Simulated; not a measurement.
# Cr: the cost of one run

Computed with an electronic-structure code (DFT PBE, scalar-relativistic, plane waves, PAW, unless a step's input says otherwise).

## (1) The starting structure

Symmetry: Im-3m, No. 229, cubic system. The conventional cell has a = 2.866 Å, b = 2.866 Å, c = 2.866 Å, α = 90.00°, β = 90.00°, γ = 90.00°. Cr (site symmetry m-3m) has 8 Cr at 2.48 Å as nearest neighbours.

As a file:

```cif
data_structure
_symmetry_space_group_name_H-M 'Im-3m'
_symmetry_Int_Tables_number 229
_cell_length_a 2.8658
_cell_length_b 2.8658
_cell_length_c 2.8658
_cell_angle_alpha 90.000
_cell_angle_beta 90.000
_cell_angle_gamma 90.000
_cell_volume 23.54
loop_
_atom_site_label
_atom_site_type_symbol
_atom_site_symmetry_multiplicity
_atom_site_Wyckoff_symbol
_atom_site_fract_x
_atom_site_fract_y
_atom_site_fract_z
_atom_site_occupancy
Cr1 Cr 2 a 0.00000 0.00000 0.00000 1
```

It goes back to an entry of the Materials Project.

It is the result of an earlier relaxation at this level (volume 11.77 Å³/atom; gap on the mesh: none (metal), site moments up to 1.0 μB).

## (2) The bulk in the cell of the plane

input.yaml

```yaml
crystal:
  lattice:
    - [2.8657718102, 0.0, 0.0]
    - [0.0, 4.0528133606, 0.0]
    - [0.0, 2.0264066803, 2.0264066803]
  atoms:
    - { symbol: Cr, position: [0.0, 0.0, 0.0], spin: -1.11 }
    - { symbol: Cr, position: [0.5, 0.5, 0.0], spin: 1.11 }
basis:
  ecutwfc: 420
kpoints:
  mp_grid: { grid: [12, 9, 17] }
hamiltonian:
  xc: pbe
scf:
  occupations: { method: gaussian, width: 0.1 }
output:
  forces: true
  stress: true
  eigenvalues: true
  populations: true
  write_density: true
  write_potential: true
  elf: true
  volumetric_format: npy
magnetization:
  spin_polarized: true
```

On the command line:

```console
dft run input.yaml --threads 2 --pin off --max-ram 5120MiB --backend cpu --events-out ev --progress --plain --runs-dir out
```

Q: Estimate wall time and peak memory on 2 threads of Arm Neoverse V2, shared host.

About 14 s, with a peak of 0.64 GiB.
